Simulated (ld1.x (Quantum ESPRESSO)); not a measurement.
# W: generating and testing a TM potential

Task: generate the file, and judge it by its errors in other configurations, its logarithmic derivatives, its ghosts and its cutoff.

The numbers are computed with ld1.x (Quantum ESPRESSO) 7.5 (PBE, fully relativistic, spin-unpolarised reference atom).

### 1 The design

The settings as typed:

```json
{"element": "tungsten (W, Z = 74)", "type": "norm-conserving Troullier–Martins (Kleinman–Bylander form)", "frozen core": "[Kr] 4d10 4f14", "valence charge": "14", "reference configuration": "5s2 5p6 5d4 6s1.5 6p0.5", "partial waves": "5s (bound): rc 1.15 bohr; 5p (bound): rc 1.50 bohr; 5d (bound): rc 2.40 bohr", "occupied shells without a wave": "6p, 6s", "local potential": "all-electron potential smoothed inside 1.90 bohr (lloc = -2)", "core correction": "not asked for"}
```

An earlier all-electron run gives the scale for the radii.

All-electron outer shells of the reference configuration (PBE, scalar-relativistic, ld1.x):

```csv
shell,level (eV),outermost node (bohr),outermost maximum (bohr)
4d,-239.26,0.22,0.45
5s,-79.90,0.53,0.96
5p,-44.03,0.57,1.09
4f,-34.03,–,0.43
6s,-6.26,1.28,2.64
5d,-5.22,0.63,1.49
6p,-1.77,1.53,3.70
```

### 2 The generation run

W.in reads:

```
 &input
   title='W', zed=74., rel=2, dft='PBE', iswitch=3,
   config='[Xe] 4f14 5d4 6s1.5 6p0.5', rel_dist='average',
   nld=5, rlderiv=2.60, eminld=-8.0, emaxld=5.0, deld=0.04
 /
 &inputp
   pseudotype=2, tm=.true., lloc=-2, rcloc=1.90,
   nlcc=.false.,
   file_pseudopw='W.UPF', file_wfcaegen='ae.wfc', file_wfcncgen='nc.wfc', file_beta='beta', file_chi='chi'
 /
3
5S  1  0   2.00   0.00  1.15  1.15  0.0
5P  2  1   6.00   0.00  1.50  1.50  0.0
5D  3  2   4.00   0.00  2.40  2.40  0.0
 &test
   configts(1)='5s2 5p6 5d4 6s1.5 6p0.5'
 /
```

Started as:

```
$ ld1.x < W.in > W.out
```

Output in W.out (without the banner and most projector matrices):

```text
     Program LD1 v.7.5
     --------------------------- All-electron run ----------------------------

     W
     dirac relativistic calculation

     atomic number is 74.00
     dft =PBE   lsd =0 sic =0 latt =0  beta=0.20 tr2=1.0E-14
     Exchange-correlation= PBE
                           (   1   4   3   4   0   0   0)
     mesh =1273 r(mesh) =  99.08072 a.u. xmin = -7.00 dx = 0.01250
     1 Ry =  13.60569312 eV, c = 137.03599908

     n l j   nl                  e(Ry)          e(Ha)          e(eV)
     Spin orbit split results
     1 0 0.5 1S 1( 2.00)     -5100.8625     -2550.4312    -69400.7692
     2 0 0.5 2S 1( 2.00)      -879.8247      -439.9123    -11970.6245
     2 1 0.5 2P 1( 2.00)      -841.2598      -420.6299    -11445.9223
     2 1 1.5 2P 1( 4.00)      -741.8243      -370.9121    -10093.0332
     3 0 0.5 3S 1( 2.00)      -202.6605      -101.3303     -2757.3369
     3 1 0.5 3P 1( 2.00)      -185.5072       -92.7536     -2523.9542
     3 1 1.5 3P 1( 4.00)      -164.0053       -82.0026     -2231.4053
     4 0 0.5 4S 1( 2.00)       -41.8545       -20.9272      -569.4590
     4 1 0.5 4P 1( 2.00)       -34.7436       -17.3718      -472.7110
     4 1 1.5 4P 1( 4.00)       -29.7611       -14.8806      -404.9204
     3 2 1.5 3D 1( 4.00)      -135.1672       -67.5836     -1839.0430
     3 2 2.5 3D 1( 6.00)      -130.4920       -65.2460     -1775.4337
     5 0 0.5 5S 1( 2.00)        -5.8582        -2.9291       -79.7050
     5 1 0.5 5P 1( 2.00)        -3.7553        -1.8776       -51.0935
     5 1 1.5 5P 1( 4.00)        -3.0336        -1.5168       -41.2749
     4 2 1.5 4D 1( 4.00)       -18.0941        -9.0471      -246.1831
     4 2 2.5 4D 1( 6.00)       -17.1762        -8.5881      -233.6944
     4 3 2.5 4F 1( 6.00)        -2.5852        -1.2926       -35.1735
     4 3 3.5 4F 1( 8.00)        -2.4208        -1.2104       -32.9361
     5 2 1.5 5D 1( 1.60)        -0.4162        -0.2081        -5.6633
     5 2 2.5 5D 1( 2.40)        -0.3617        -0.1809        -4.9212
     6 0 0.5 6S 1( 1.50)        -0.4601        -0.2301        -6.2600
     6 1 0.5 6P 1( 0.17)        -0.1575        -0.0788        -2.1436
     6 1 1.5 6P 1( 0.33)        -0.1199        -0.0599        -1.6308
     Averaged results
     1 0     1S 1( 2.00)     -5100.8625     -2550.4312    -69400.7692
     2 0     2S 1( 2.00)      -879.8247      -439.9123    -11970.6245
     2 1     2P 1( 6.00)      -774.9694      -387.4847    -10543.9963
     3 0     3S 1( 2.00)      -202.6605      -101.3303     -2757.3369
     3 1     3P 1( 6.00)      -171.1726       -85.5863     -2328.9216
     4 0     4S 1( 2.00)       -41.8545       -20.9272      -569.4590
     4 1     4P 1( 6.00)       -31.4219       -15.7110      -427.5173
     3 2     3D 1(10.00)      -132.3620       -66.1810     -1800.8774
     5 0     5S 1( 2.00)        -5.8582        -2.9291       -79.7050
     5 1     5P 1( 6.00)        -3.2742        -1.6371       -44.5477
     4 2     4D 1(10.00)       -17.5434        -8.7717      -238.6899
     4 3     4F 1(14.00)        -2.4912        -1.2456       -33.8950
     5 2     5D 1( 4.00)        -0.3835        -0.1918        -5.2180
     6 0     6S 1( 1.50)        -0.4601        -0.2301        -6.2600
     6 1     6P 1( 0.50)        -0.1324        -0.0662        -1.8017

     final scf error:  7.6E-15 reached in  32 iterations

     Etot =  -32331.598239 Ry,  -16165.799119 Ha, -439893.803811 eV

     Ekin =   36435.985003 Ry,   18217.992501 Ha,  495736.830582 eV
     Encl =  -80766.114155 Ry,  -40383.057078 Ha,-1098878.963936 eV
     Eh   =   12648.624501 Ry,    6324.312250 Ha,  172093.303382 eV
     Exc  =    -650.093586 Ry,    -325.046793 Ha,   -8844.973838 eV

     normalization and overlap integrals

     s(1S/1S) =  1.000000  <r> =   0.0183  <r2> =    0.0005  r(max) =   0.0115
     s(2S/2S) =  1.000000  <r> =   0.0769  <r2> =    0.0071  r(max) =   0.0661
     s(2P/2P) =  1.000000  <r> =   0.0637  <r2> =    0.0050  r(max) =   0.0496
     s(2P/2P) =  1.000000  <r> =   0.0716  <r2> =    0.0062  r(max) =   0.0555
     s(3S/3S) =  1.000000  <r> =   0.2005  <r2> =    0.0461  r(max) =   0.1865
     s(3P/3P) =  1.000000  <r> =   0.1906  <r2> =    0.0423  r(max) =   0.1731
     s(3P/3P) =  1.000000  <r> =   0.2053  <r2> =    0.0489  r(max) =   0.1865
     s(4S/4S) =  1.000000  <r> =   0.4494  <r2> =    0.2282  r(max) =   0.4204
     s(4P/4P) =  1.000000  <r> =   0.4546  <r2> =    0.2355  r(max) =   0.4204
     s(4P/4P) =  1.000000  <r> =   0.4878  <r2> =    0.2709  r(max) =   0.4531
     s(3D/3D) =  1.000000  <r> =   0.1797  <r2> =    0.0379  r(max) =   0.1471
     s(3D/3D) =  1.000000  <r> =   0.1842  <r2> =    0.0397  r(max) =   0.1508
     s(5S/5S) =  1.000000  <r> =   1.0680  <r2> =    1.2822  r(max) =   0.9593
     s(5P/5P) =  1.000000  <r> =   1.1773  <r2> =    1.5717  r(max) =   1.0340
     s(5P/5P) =  1.000000  <r> =   1.2817  <r2> =    1.8653  r(max) =   1.1145
     s(4D/4D) =  1.000000  <r> =   0.5048  <r2> =    0.2955  r(max) =   0.4475
     s(4D/4D) =  1.000000  <r> =   0.5162  <r2> =    0.3089  r(max) =   0.4588
     s(4F/4F) =  1.000000  <r> =   0.6029  <r2> =    0.4567  r(max) =   0.4257
     s(4F/4F) =  1.000000  <r> =   0.6126  <r2> =    0.4724  r(max) =   0.4310
     s(5D/5D) =  1.000000  <r> =   1.9936  <r2> =    4.8362  r(max) =   1.4673
     s(5D/5D) =  1.000000  <r> =   2.0868  <r2> =    5.3259  r(max) =   1.5045
     s(6S/6S) =  1.000000  <r> =   3.1405  <r2> =   11.2606  r(max) =   2.6404
     s(6P/6P) =  1.000000  <r> =   4.3475  <r2> =   22.1768  r(max) =   3.4330
     s(6P/6P) =  1.000000  <r> =   4.8928  <r2> =   28.1611  r(max) =   3.7941

     ------------------------ End of All-electron run ------------------------

     --------------------- Generating NC pseudopotential ---------------------

      Generating local potential from pseudized AE potential:
      Matching radius rcloc =   1.9000
      Enforcing V''(0)=0 (lloc=-2)

      Local pseudo, rcloc= 1.908 Estimated cut-off energy=     8.90 Ry

     Fully relativistic calculation: |psi|^2

     Wfc 5S LC norm =  0.99957373 SC norm =  0.00042626 missing  0.00000002

     Wfc 5P LC norm =  0.99965014 SC norm =  0.00034983 missing  0.00000004

     Wfc 5P LC norm =  0.99970178 SC norm =  0.00029801 missing  0.00000021

     Wfc 5D LC norm =  0.99987081 SC norm =  0.00012916 missing  0.00000003

     Wfc 5D LC norm =  0.99988127 SC norm =  0.00011481 missing  0.00000392

      Wfc   5S  rcut= 1.157  Using Troullier-Martins method

      Wfc   5P  rcut= 1.486  Using Troullier-Martins method

      Wfc   5P  rcut= 1.486  Using Troullier-Martins method

      Wfc   5D  rcut= 2.389  Using Troullier-Martins method

      Wfc   5D  rcut= 2.389  Using Troullier-Martins method

     ------------------- End of pseudopotential generation -------------------

     [... the all-electron block is printed once more ...]


     Computing logarithmic derivative in   2.59142
     Computing logarithmic derivative in   2.59142
     Computing the partial wave expansion
     R is outside the sphere for l=    0 j= 0.50
     R is outside the sphere for l=    1 j= 0.50
     R is outside the sphere for l=    1 j= 1.50
     R is outside the sphere for l=    2 j= 1.50
     R is outside the sphere for l=    2 j= 2.50

     ---------------------- Testing the pseudopotential ----------------------

     W
     dirac relativistic calculation

     atomic number is 74.00   valence charge is 14.00
     dft =PBE   lsd =0 sic =0 latt =0  beta=0.20 tr2=1.0E-14
     mesh =1273 r(mesh) =  99.08072 xmin = -7.00 dx = 0.01250

     n l  j  nl             e AE (Ry)       e PS (Ry)    De AE-PS (Ry)
     1 0 0.5 5S   1( 2.00)       -5.85821       -5.85830        0.00008
     2 1 0.5 5P   1( 2.00)       -3.75530       -3.75531        0.00001
     2 1 1.5 5P   1( 4.00)       -3.03365       -3.03368        0.00003
     3 2 1.5 5D   1( 1.60)       -0.41624       -0.41624       -0.00000
     3 2 2.5 5D   1( 2.40)       -0.36170       -0.36170        0.00000
     2 0 0.5 6S   1( 1.50)       -0.46010       -0.48549        0.02538  !
     3 1 0.5 6P   1( 0.17)       -0.15755       -0.15319       -0.00436
     3 1 1.5 6P   1( 0.33)       -0.11987       -0.11889       -0.00098

     eps = 1.9E-15  iter = 24

     Etot =  -32331.598239 Ry,  -16165.799119 Ha, -439893.803811 eV
     Etotps =  -136.092481 Ry,     -68.046241 Ha,   -1851.632535 eV

     Ekin =      41.505622 Ry,      20.752811 Ha,     564.712762 eV
     Encl =    -248.185203 Ry,    -124.092602 Ha,   -3376.731713 eV
     Ehrt =     106.778606 Ry,      53.389303 Ha,    1452.796945 eV
     Ecxc =     -14.630834 Ry,      -7.315417 Ha,    -199.062635 eV
     Epseu=     -21.560672 Ry,     -10.780336 Ha,    -293.347893 eV

     ---------------------- End of pseudopotential test ----------------------
```

Wall time 2.7 s (1 thread, shared host). (Generation and the later configuration tests together.)

(Continued in part 2 of 2.)
